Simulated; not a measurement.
**Zn2C: one candidate of a structure search**

Aim: relax a trial structure of Zn2C and see where it ends.

Computed with an electronic-structure code (DFT PBE, scalar-relativistic, plane waves, PAW, unless a step's input says otherwise).

## 1. Starting point

The structure is tetragonal, space group P-4m2 (No. 115). The conventional cell has a = 4.115 Å, b = 4.115 Å, c = 5.819 Å, α = 90.00°, β = 90.00°, γ = 90.00°. Zn (site symmetry 2mm) is surrounded by 2 C at 2.52 Å. C (site symmetry -4m2) is surrounded by 4 Zn at 2.52 Å.

As a file:

```
Zn C
1.0
     4.11488    0.00000    0.00000
     0.00000    4.11488    0.00000
     0.00000    0.00000    5.81932
Zn C
2 1
Direct
  0.50000 0.00000 0.75000
  0.00000 0.50000 0.25000
  0.00000 0.00000 0.00000
```

Recipe of the guess: ordered vacancies on the anion sites of zinc blende (P-4m2, No. 115). Lengths come from tabulated atomic sizes and are only a guess.

## 2. Probe: one point on a coarse mesh

File input.yaml:

```yaml
crystal:
  lattice:
    - [4.11488112, 0.0, 0.0]
    - [0.0, 4.11488112, 0.0]
    - [0.0, 0.0, 5.81932068]
  atoms:
    - { symbol: Zn, position: [0.5, 0.0, 0.75] }
    - { symbol: Zn, position: [0.0, 0.5, 0.25] }
    - { symbol: C, position: [0.0, 0.0, 0.0] }
basis:
  ecutwfc: 420
kpoints:
  mp_grid: { grid: [4, 4, 4] }
hamiltonian:
  xc: pbe
scf:
  occupations: { method: gaussian, width: 0.1 }
  lower_state_search: "off"
output:
  forces: true
  stress: true
  eigenvalues: true
```

The run is started by

```console
dft run input.yaml --threads 1 --pin off --max-ram 2560MiB --backend cpu --events-out ev --progress --plain --runs-dir out
```

Output, cut to the lines that bear on the results:

```text
[...]
SCF converged after 9 iterations
Free energy (F): -6882.491119 eV
[...]
E sigma→0 (E₀):  -6882.474531 eV
Entropy (-TS):   -0.033175 eV (-11.058 meV/atom)
Fermi energy:    1.379807 eV
[...]
--- Forces (eV/Å), atoms counted from 1 ---
  atom   1  Zn     0.00000000     0.00000000     1.72071504
  atom   2  Zn     0.00000000     0.00000000    -1.72071504
  atom   3  C     -0.00000000     0.00000000     0.00000000
[...]
--- Stress (GPa, compression-positive) ---
       -8.620286       0.000000       0.000000
        0.000000      -8.620286       0.000000
        0.000000       0.000000     -10.451462
  P = ⅓ Tr σ = -9.2307 GPa (-92.307 kbar)
--- Band table (eV; the first three rows and the last of 18) ---
  k-point 0: bands = ["-7.7599", "-5.1837", "-5.1704", "-5.1704", "-5.1398", "-5.1302", "-5.0846", "-5.0811", "-5.0811", "-5.0599", "-5.0291", "-1.1221", "-1.1001", "1.2655", "1.2655", "4.0080", "4.4737", "7.5430"]
[...]
```

It took 4.5 s on 1 thread of Intel Xeon at 2.50GHz (Skylake/Cascade Lake), shared host; peak memory 0.33 GiB.

From the probe: pressure -9.2 GPa, largest force 1.72 eV/Å, gap on this mesh none (metal). A cheap, loose relaxation comes first.

## 3. Spin check on a coarse mesh

input.yaml, as its differences from that of step 2:

```diff
@@ -8,3 +8,3 @@
     - { symbol: Zn, position: [0.0, 0.5, 0.25] }
-    - { symbol: C, position: [0.0, 0.0, 0.0] }
+    - { symbol: C, position: [0.0, 0.0, 0.0], spin: 1.0 }
 basis:
@@ -22 +22,4 @@
   eigenvalues: true
+  populations: true
+magnetization:
+  spin_polarized: true
```

The run is started by

```console
dft run input.yaml --threads 1 --pin off --max-ram 2560MiB --backend cpu --events-out ev --progress --plain --runs-dir out
```

Output, cut to the lines that bear on the results:

```text
[...]
SCF converged after 16 iterations
Magnetization: 0.6957 μB (14.3478 up, 13.6522 down)
Absolute magnetization: 0.7449 μB (∫|ρ↑−ρ↓|, with the PAW one-centre terms)
Spin contamination: 0.0188 ħ² per cell (⟨S²⟩ above its minimum at these occupations)
Per-site moments (μB) at R_I (Å): [(0.0009899167708677218, 1.039433906352895), (0.0009899167708678858, 1.039433906352895), (0.512306353606607, 1.039433906352895)]
[...]
--- Band table (eV; the first three rows and the last of 36) ---
  k-point 0 ↑: bands = ["-7.9921", "-5.1622", "-5.1538", "-5.1538", "-5.1142", "-5.1105", "-5.0623", "-5.0623", "-5.0605", "-5.0354", "-5.0055", "-1.1837", "-1.1181", "0.9586", "0.9586", "3.9716", "4.4633", "7.4837", "7.4837"]
[...]
--- Löwdin populations: 3 sites ---
  site symbol       q [e]    m [muB]
     0     Zn     11.2907    -0.0337
     1     Zn     11.2907    -0.0337
     2      C      5.1281     0.7277
  spilling = 0.010374 (of n_electrons = 28.000000)
```

Wall time 14 s (1 thread of Intel Xeon at 2.50GHz (Skylake/Cascade Lake), shared host); peak memory 0.37 GiB.

Site by site:

| atom | moment in the atom's sphere (μB) | Löwdin electrons |
| --- | --- | --- |
| Zn1 | 0.00 | 11.29 |
| Zn2 | 0.00 | 11.29 |
| C3 | 0.51 | 5.13 |

The Löwdin counts miss 0.29 of the 28 electrons, which the atomic orbitals do not span, so they are no charges.

The same cell is solved with trial moments on C. The largest site moment that stays is 0.51 μB and the cell's total 0.70 μB. The workflow keeps spin only above 0.25 μB on a site, so spin is kept from here on.

## 4. Coarse relaxation

input.yaml, as its differences from that of step 3:

```diff
@@ -25 +25,6 @@
   spin_polarized: true
+relax:
+  adjacent_minimum: "off"
+  f_tol: 0.04
+  max_steps: 70
+  cell: { stress_tol: 0.4 }
```

The run is started by

```console
dft run input.yaml --threads 1 --pin off --max-ram 2560MiB --backend cpu --events-out ev --progress --plain --runs-dir out
```

Output:

```text
Warning: RAYON_NUM_THREADS=1 ignored (pool sized by the plan → 1); use --threads N
Engine: dft, x86_64-unknown-linux-gnu
Pseudopotentials: kind: paw
Pseudopotential: Zn, paw, valence charge 12, recommended cutoff 420 eV (normal), Zn.paw
Pseudopotential: C, paw, valence charge 4, recommended cutoff 420 eV (normal), C.paw
Functional definition: PBE
  parameter kappa = 0.804
  parameter beta = 0.06672455060314922
  exchange = pbe_x(kappa = kappa, mu = beta*pi^2/3)
  correlation = pbe_c(beta = beta)
Crystal: 3 atoms, lattice volume = 98.534 Å³
Basis set: ecut = 420 eV, 1923 PW (Γ), exchange–correlation on 60×60×80 points (8 copies of the dense FFT grid, shifted against one another)
Bands: 19, of which v1, the nominal top of the filled ones, is band 14 counted from 1 (13 counted from 0)
Symmetry: 8 space group operations
Space group: P-4m2 (ITA 115), of the structure as read, at distance tolerance 4.6e-5 Å
Magnetic group: BNS 115.283 (UNI 943), of the structure as read, at distance tolerance 4.6e-5 Å
k-points: 18 of 64 (time reversal used)
Non-local potential: Zn, projectors of the file, l = 0: 2, l = 1: 2, l = 2: 3, l = 3: 1
Non-local potential: C, projectors of the file, l = 0: 2, l = 1: 2, l = 2: 1
PAW form: soft (Blöchl's): semilocal exchange-correlation on the pseudo side does not see the compensation charge
PAW one-centre angular grid: Zn, 590 points (default); XC on 64 Gauss nodes
PAW one-centre angular grid: C, 110 points (default); XC on 64 Gauss nodes
Initial density: superposition of atomic densities (chi_scale 0.1, normalization cell, long waves kept (reshape's long-wave potential 0.09 eV rms))
Starting moments: Σ|m| = 1 μB on 1 of 3 sites
Initial wavefunctions: pseudopotential atomic-orbital guess
Functional: x = pbe(κ = 0.804, μ = 0.2195149727645171), c = pbe(β = 0.06672455060314922)
SCF iter   1: F=—  HF=-6882.963873 eV  |F-HF|=—  |Δ(HF+E_count)|=         —  Δρ=2.01e-2 (↑1.88e-2 ↓2.01e-2)  dr2=2.57e0  dr2_m=2.12e-2  M=0.698 μB ∫|m|=0.877 μB  β_m=0.30  ethr=3.10e-3  ⟨swp⟩=5.1  Hψ=2890  notcnv=0
preconditioner: auto → Kerker (q_TF=auto, 2.212 Å⁻¹)  [metal: Δε(μ)=0.058 eV  Ē_g=8.911 eV  σ=0.100 eV  W_gap=0.29  n_scr=20 (ndim 8)  ℏωp=19.8 eV  f_vac=0.091  D(μ)=0.80/eV (n_scr^D=2)]
spin=Collinear: Kerker preconditioning applied to the charge; magnetization (m = ρ↑ − ρ↓) channel mixes plain (no charge-response kernel on spin).
SCF iter   2: F=—  HF=-6882.676183 eV  |F-HF|=—  |Δ(HF+E_count)|=   2.88e-1  Δρ=1.10e-2 (↑1.09e-2 ↓1.10e-2)  dr2=7.86e-1  dr2_m=1.38e-2  M=0.698 μB ∫|m|=0.855 μB  β_m=0.30  ethr=3.10e-3  ⟨swp⟩=1.9  Hψ=1072  notcnv=0  defer=9
preconditioner: auto → Resta (q_TF=auto, 2.212 Å⁻¹)  ε∞=6.1  [insulator: Δε(μ)=0.151 eV  Ē_g=8.770 eV  σ=0.100 eV  W_gap=0.68  n_scr=20 (ndim 8)  ℏωp=19.8 eV  f_vac=0.072  D(μ)=0.32/eV (n_scr^D=0)  ε∞_Penn≈6.1]
spin=Collinear: Resta preconditioning applied to the charge; magnetization (m = ρ↑ − ρ↓) channel mixes plain (no charge-response kernel on spin).
SCF iter   3: F=—  HF=-6882.560544 eV  |F-HF|=—  |Δ(HF+E_count)|=   1.16e-1  Δρ=6.89e-3 (↑6.89e-3 ↓4.37e-3)  dr2=1.09e-1  dr2_m=1.01e-2  M=0.714 μB ∫|m|=0.820 μB  β_m=0.30  ethr=2.81e-3  ⟨swp⟩=2.0  Hψ=859  notcnv=0  defer=10
SCF iter   4: F=—  HF=-6882.546663 eV  |F-HF|=—  |Δ(HF+E_count)|=   1.39e-2  Δρ=3.31e-3 (↑3.31e-3 ↓2.53e-3)  dr2=8.66e-3  dr2_m=5.88e-3  M=0.721 μB ∫|m|=0.798 μB  β_m=0.30  ethr=3.88e-4  ⟨swp⟩=2.9  Hψ=1589  notcnv=0  defer=23
SCF iter   5: F=—  HF=-6882.550473 eV  |F-HF|=—  |Δ(HF+E_count)|=   3.81e-3  Δρ=2.40e-3 (↑2.13e-3 ↓2.40e-3)  dr2=3.87e-3  dr2_m=3.85e-3  M=0.711 μB ∫|m|=0.791 μB  β_m=0.30  ethr=3.09e-5  ⟨swp⟩=1.8  Hψ=896  notcnv=0  defer=24
SCF iter   6: F=—  HF=-6882.553617 eV  |F-HF|=—  |Δ(HF+E_count)|=   3.14e-3  Δρ=2.03e-3 (↑2.03e-3 ↓1.72e-3)  dr2=2.05e-3  dr2_m=2.81e-3  M=0.707 μB ∫|m|=0.776 μB  β_m=0.30  ethr=1.38e-5  ⟨swp⟩=2.1  Hψ=1082  notcnv=0  defer=24
SCF iter   7: F=—  HF=-6882.555670 eV  |F-HF|=—  |Δ(HF+E_count)|=   2.05e-3  Δρ=1.48e-3 (↑1.41e-3 ↓1.48e-3)  dr2=2.31e-4  dr2_m=1.84e-3  M=0.703 μB ∫|m|=0.771 μB  β_m=0.30  ethr=7.31e-6  ⟨swp⟩=2.1  Hψ=1155  notcnv=0  defer=24
SCF iter   8: F=—  HF=-6882.557099 eV  |F-HF|=—  |Δ(HF+E_count)|=   1.43e-3  Δρ=1.33e-3 (↑1.33e-3 ↓1.13e-3)  dr2=5.34e-4  dr2_m=1.32e-3  M=0.701 μB ∫|m|=0.764 μB  β_m=0.30  ethr=8.23e-7  ⟨swp⟩=2.0  Hψ=1167  notcnv=0  defer=24
Mixer restart at iter 8: flushing history
spin-set hold released at iteration 8 (site moments contracting): the magnetisation degrees of freedom join the quasi-Newton model from the next iteration; the mixer history was flushed
SCF iter   9: F=—  HF=-6882.557923 eV  |F-HF|=—  |Δ(HF+E_count)|=   8.24e-4  Δρ=9.94e-4 (↑9.91e-4 ↓9.94e-4)  dr2=6.74e-5  dr2_m=8.79e-4  M=0.700 μB ∫|m|=0.760 μB  β_m=0.65  ethr=8.23e-7  ⟨swp⟩=2.0  Hψ=1163  notcnv=0  defer=24
SCF iter  10: F=—  HF=-6882.559535 eV  |F-HF|=—  |Δ(HF+E_count)|=   1.61e-3  Δρ=6.48e-4 (↑6.48e-4 ↓3.31e-4)  dr2=4.81e-4  dr2_m=1.94e-4  M=0.697 μB ∫|m|=0.750 μB  β_m=0.68  ethr=2.41e-7  ⟨swp⟩=2.5  Hψ=1272  notcnv=0  defer=24
SCF iter  11: F=—  HF=-6882.559837 eV  |F-HF|=—  |Δ(HF+E_count)|=   3.02e-4  Δρ=9.03e-5 (↑9.03e-5 ↓5.45e-5)  dr2=3.22e-6  dr2_m=3.98e-6  M=0.695 μB ∫|m|=0.745 μB  β_m=0.78  ethr=2.41e-7  ⟨swp⟩=2.1  Hψ=1203  notcnv=0  defer=24
SCF iter  12: F=—  HF=-6882.559845 eV  |F-HF|=—  |Δ(HF+E_count)|=   7.60e-6  Δρ=5.67e-5 (↑3.27e-5 ↓5.67e-5)  dr2=2.20e-6  dr2_m=9.46e-7  M=0.696 μB ∫|m|=0.745 μB  β_m=0.74  ethr=1.15e-8  ⟨swp⟩=2.0  Hψ=1208  notcnv=0  defer=24
SCF iter  13: F=—  HF=-6882.559845 eV  |F-HF|=—  |Δ(HF+E_count)|=   2.88e-7  Δρ=1.76e-5 (↑1.76e-5 ↓9.70e-6)  dr2=1.77e-7  dr2_m=1.54e-7  M=0.696 μB ∫|m|=0.745 μB  β_m=0.87  ethr=7.85e-9  ⟨swp⟩=2.0  Hψ=1150  notcnv=0  defer=24
iter 14 did not close the SCF: its close was put off for a magnetic moment that had not settled (scf_convergence_deferred on its scf_iter line)
SCF iter  14: F=-6882.559845 eV  HF=-6882.559845 eV  |F-HF|=1.25e-8  |Δ(HF+E_count)|=   3.35e-7  Δρ=6.41e-6 (↑6.41e-6 ↓3.67e-6)  dr2=5.21e-8  dr2_m=2.02e-8  M=0.696 μB ∫|m|=0.744 μB  β_m=0.93  ethr=3.57e-10  ⟨swp⟩=7.3  Hψ=2821  notcnv=0
iter 15 did not close the SCF: its close was put off for a magnetic moment that had not settled (scf_convergence_deferred on its scf_iter line)
SCF iter  15: F=-6882.559845 eV  HF=-6882.559845 eV  |F-HF|=2.66e-10  |Δ(HF+E_count)|=   5.37e-8  Δρ=2.12e-6 (↑2.12e-6 ↓1.06e-6)  dr2=8.17e-9  dr2_m=1.81e-9  M=0.696 μB ∫|m|=0.744 μB  β_m=0.97  ethr=1.86e-10  ⟨swp⟩=1.3  Hψ=2008  notcnv=0
SCF iter  16: F=-6882.559845 eV  HF=-6882.559845 eV  |F-HF|=1.82e-10  |Δ(HF+E_count)|=   5.25e-9  Δρ=2.84e-7 (↑2.10e-7 ↓2.84e-7)  dr2=2.23e-10  dr2_m=2.08e-11  M=0.696 μB ∫|m|=0.744 μB  ethr=2.92e-11  ⟨swp⟩=1.0  Hψ=1995  notcnv=0
SCF 1 converged in 16 iterations: F = -6882.559845 eV  dr2 = 2.23e-10
relax step   1: F+E_penalty+E_count = -6882.55984527 eV  Δ(F+E_penalty+E_count) = +0.000e0 eV  max|allowed force component| = 1.794e0 eV/Å  Δτ_max = 0.0000 Å  P = -8.888 GPa  Ω = 98.534 Å³  (16 SCF iters, dr2 threshold 1.00e-7 eV, accepted)
[... from here on, the SCF cycles and remarks between the steps are left out ...]
relax step   2: F+E_penalty+E_count = -6883.72688850 eV  Δ(F+E_penalty+E_count) = -1.167e0 eV  max|allowed force component| = 1.990e0 eV/Å  Δτ_max = 0.1978 Å  P = -9.698 GPa  Ω = 90.969 Å³  energy of the carried Pulay correction = +3.625e-3 eV  (12 SCF iters, dr2 threshold 3.00e-7 eV, accepted)
relax step   3: F+E_penalty+E_count = -6884.91688439 eV  Δ(F+E_penalty+E_count) = -1.190e0 eV  max|allowed force component| = 1.962e0 eV/Å  Δτ_max = 0.1949 Å  P = -9.102 GPa  Ω = 83.681 Å³  energy of the carried Pulay correction = +7.402e-3 eV  (14 SCF iters, dr2 threshold 3.00e-7 eV, accepted)
relax step   4: F+E_penalty+E_count = -6885.88538796 eV  Δ(F+E_penalty+E_count) = -9.685e-1 eV  max|allowed force component| = 1.495e0 eV/Å  Δτ_max = 0.1958 Å  P = -6.425 GPa  Ω = 77.681 Å³  energy of the carried Pulay correction = +1.075e-2 eV  (10 SCF iters, dr2 threshold 3.00e-7 eV, accepted)
relax step   5: F+E_penalty+E_count = -6886.38514031 eV  Δ(F+E_penalty+E_count) = -4.998e-1 eV  max|allowed force component| = 5.965e-1 eV/Å  Δτ_max = 0.1949 Å  P = -1.354 GPa  Ω = 73.043 Å³  energy of the carried Pulay correction = +1.349e-2 eV  (10 SCF iters, dr2 threshold 3.00e-7 eV, accepted)
relax step   6: F+E_penalty+E_count = -6886.52066944 eV  Δ(F+E_penalty+E_count) = -1.355e-1 eV  max|allowed force component| = 2.932e-1 eV/Å  Δτ_max = 0.1813 Å  P = -0.623 GPa  Ω = 74.570 Å³  energy of the carried Pulay correction = +1.257e-2 eV  (10 SCF iters, dr2 threshold 3.00e-7 eV, accepted)
relax step   7: F+E_penalty+E_count = -6886.55011956 eV  Δ(F+E_penalty+E_count) = -2.945e-2 eV  max|allowed force component| = 4.944e-2 eV/Å  Δτ_max = 0.1855 Å  P = -0.008 GPa  Ω = 76.716 Å³  energy of the carried Pulay correction = +1.131e-2 eV  (10 SCF iters, dr2 threshold 3.00e-7 eV, accepted)
relax step   8: F+E_penalty+E_count = -6886.55209354 eV  Δ(F+E_penalty+E_count) = -1.974e-3 eV  max|allowed force component| = 2.391e-2 eV/Å  Δτ_max = 0.0288 Å  P = +0.216 GPa  Ω = 76.265 Å³  energy of the carried Pulay correction = +1.157e-2 eV  (8 SCF iters, dr2 threshold 1.53e-7 eV, accepted)
relax step   9: F+E_penalty+E_count = -6886.54554755 eV  Δ(F+E_penalty+E_count) = +6.546e-3 eV  max|allowed force component| = 2.358e-2 eV/Å  Δτ_max = 0.0000 Å  P = +0.132 GPa  Ω = 76.265 Å³  stress off target by 1.80e-1 GPa  SCF on the basis re-selected at this cell (its energy is not comparable with the rows above)  (6 SCF iters)
basis re-selected at this cell: Δ(F+E_penalty+E_count) = +6.546e-3 eV, ΔP = -0.084 GPa vs the last step (what re-selecting the basis moved, of the pressure what is left beyond the Pulay correction that the steps carried, after the strain that the cell walked since its last selection, with what the two solves' SCF thresholds leave and, on support functions, any second-order correction that the steps lacked; it is no measure of the basis error at this ecutwfc). The dense FFT grid was sized anew with the basis: this SCF ran on 27×27×36 points, the steps before it on 30×30×40, so part of this shift can come from that change (see relax.cell in the input reference). This SCF's stress stands 1.80e-1 GPa from its target on what of the cell is left free (relax.cell.stress_tol is 4.00e-1 GPa) and its largest allowed force component is 2.36e-2 eV/Å (relax.f_tol is 4.00e-2 eV/Å): within both
SCF converged after 6 iterations
Magnetization: 0.0000 μB (14.0000 up, 14.0000 down)
Absolute magnetization: 0.0000 μB (∫|ρ↑−ρ↓|, with the PAW one-centre terms)
Spin contamination: 0.0000 ħ² per cell (⟨S²⟩ above its minimum at these occupations)
Per-site moments (μB) at R_I (Å): [(6.256197942411203e-9, 0.7874548154049358), (6.256197843245404e-9, 0.7874548154049357), (2.0236132689880245e-7, 0.7874548154049357)]
Free energy (F): -6886.545548 eV
Harris-Foulkes:  -6886.545548 eV  (|F-HF|=5.82e-10)
Internal energy: -6886.545544 eV  (E = F + TS)
E sigma→0 (E₀):  -6886.545546 eV
Entropy (-TS):   -0.000004 eV (-0.001 meV/atom)
Fermi energy:    2.818668 eV
--- Per-component energies (eV) ---
  E_band       = -103.163709
  E_kinetic    = 347.264649
  E_local      = -5258.099909  (includes V_loc(G=0)·N_el)
  E_nonlocal   = 1245.185767
  E_hartree    = 2254.201607
  E_xc         = -321.945810
  E_vxc        = -162.523318  (∫ρ·V_xc dr)
  E_paw        = -3744.935212  (= ΣΔE_a)
  E_vpaw       = -783.392970  (= ΣTr[D̂ρ^β])
  E_aug_tail   = -0.000704  (compensation charges beyond the density's cutoff)
  E_ewald      = -1408.215932
  E_smearing   = -0.000004  (= −TS)
  E_closure    = 0.000000  (closes the sum)
  Σ components = -6886.545548   (vs F -6886.545548, Δ=0.00e0)
--- Forces (eV/Å), atoms counted from 1 ---
  atom   1  Zn     0.00000000     0.00000000    -0.02357859
  atom   2  Zn     0.00000000     0.00000000     0.02357859
  atom   3  C     -0.00000000    -0.00000000     0.00000000
  max |Σ_I F_I| component: 3.05e-17 eV/Å
--- Stress (GPa, compression-positive) ---
        0.180354       0.000000      -0.000000
        0.000000       0.180354      -0.000000
       -0.000000      -0.000000       0.035495
  P = ⅓ Tr σ = 0.1321 GPa (1.321 kbar)
--- Band table (eV; the first three rows and the last of 36) ---
  k-point 0 ↑: bands = ["-9.5469", "-4.8007", "-4.7341", "-4.3493", "-4.3493", "-4.3134", "-4.2228", "-4.2228", "-4.0979", "-3.8138", "-3.7362", "0.3811", "0.3811", "0.8132", "3.7795", "6.8073", "7.0537", "8.5640", "11.3375"]
  k-point 1 ↑: bands = ["-9.5420", "-4.8007", "-4.7331", "-4.3500", "-4.3500", "-4.3130", "-4.2230", "-4.2230", "-4.0975", "-3.7882", "-3.7362", "0.3865", "0.3865", "0.5253", "4.0700", "6.6510", "7.2491", "9.1054", "11.3946"]
  k-point 2 ↑: bands = ["-9.5370", "-4.8006", "-4.7321", "-4.3507", "-4.3507", "-4.3125", "-4.2232", "-4.2232", "-4.0971", "-3.7613", "-3.7363", "0.2798", "0.3922", "0.3922", "4.3170", "6.5196", "7.3852", "9.9590", "11.4645"]
  k-point 17 ↓: bands = ["-7.4450", "-5.6277", "-5.6277", "-4.6050", "-4.3880", "-4.3880", "-4.3726", "-4.1592", "-4.0878", "-4.0878", "-3.8233", "-0.5470", "-0.5470", "2.0991", "3.0688", "6.4836", "6.4836", "8.7523", "11.3267"]
--- Relaxed structure (8 steps of the walk, 8 accepted, 1 SCFs on fresh bases) ---
  F+E_penalty+E_count = -6886.54554755 eV   max|allowed force component| = 2.358e-2 eV/Å   (the final SCF, on the basis selected at the relaxed cell)
  cell:  # Å, volume = 76.2654 Å³
    - [3.7680453903255353, 0.0, 4.096492840104682e-33]
    - [0.0, 3.7680453903255353, 0.0]
    - [5.793315725216652e-33, 0.0, 5.371494472150706]
  atoms:
    - { symbol: Zn, position: [0.5, 0.0, 0.9427194356142875] }
    - { symbol: Zn, position: [4.255265842946302e-33, 0.5, 0.05728056438571229] }
    - { symbol: C, position: [9.971207266262347e-33, 0.0, -3.3784354696197652e-18] }
--- Löwdin populations: 3 sites ---
  site symbol       q [e]    m [muB]
     0     Zn     10.7726    -0.0000
     1     Zn     10.7726    -0.0000
     2      C      5.9986     0.0000
  spilling = 0.016292 (of n_electrons = 28.000000)
```

It took 2.2 min on 1 thread of Intel Xeon at 2.50GHz (Skylake/Cascade Lake), shared host; peak memory 0.43 GiB.

Relaxation path:

```csv
step,energy from step 1 (eV/cell),largest force component (eV/Å),pressure (GPa),volume (Å³)
1,0.0000,1.7935,-8.89,98.53
2,-1.1670,1.9898,-9.70,90.97
3,-2.3570,1.9622,-9.10,83.68
4,-3.3255,1.4954,-6.43,77.68
5,-3.8253,0.5965,-1.35,73.04
6,-3.9608,0.2932,-0.62,74.57
7,-3.9903,0.0494,-0.01,76.72
8,-3.9922,0.0239,0.22,76.27
9,-3.9857,0.0236,0.13,76.27
```

Step 1 is the start. Step 9 repeats the geometry before it on a plane-wave basis chosen anew for that cell, so its energy need not be comparable with the rows above.

|  | before | after | change |
| --- | --- | --- | --- |
| a (Å) | 4.115 | 3.768 | -8.4 % |
| b (Å) | 4.115 | 3.768 | -8.4 % |
| c (Å) | 5.819 | 5.371 | -7.7 % |
| volume (Å³/atom) | 32.84 | 25.42 | -22.6 % |
| shortest distance (Å) | 2.520 | 1.909 | -24.2 % |
| space group (0.01 Å) | P-4m2 | P-4m2 | same |

The run keeps the 8 symmetry operations of the start, so it could not have lowered the symmetry.

Per atom:

| atom | Löwdin electrons |
| --- | --- |
| Zn1 | 10.77 |
| Zn2 | 10.77 |
| C3 | 6.00 |

The Löwdin counts miss 0.46 of the 28 electrons, which the atomic orbitals do not span, so they are no charges.

[end of part 1 of 4]
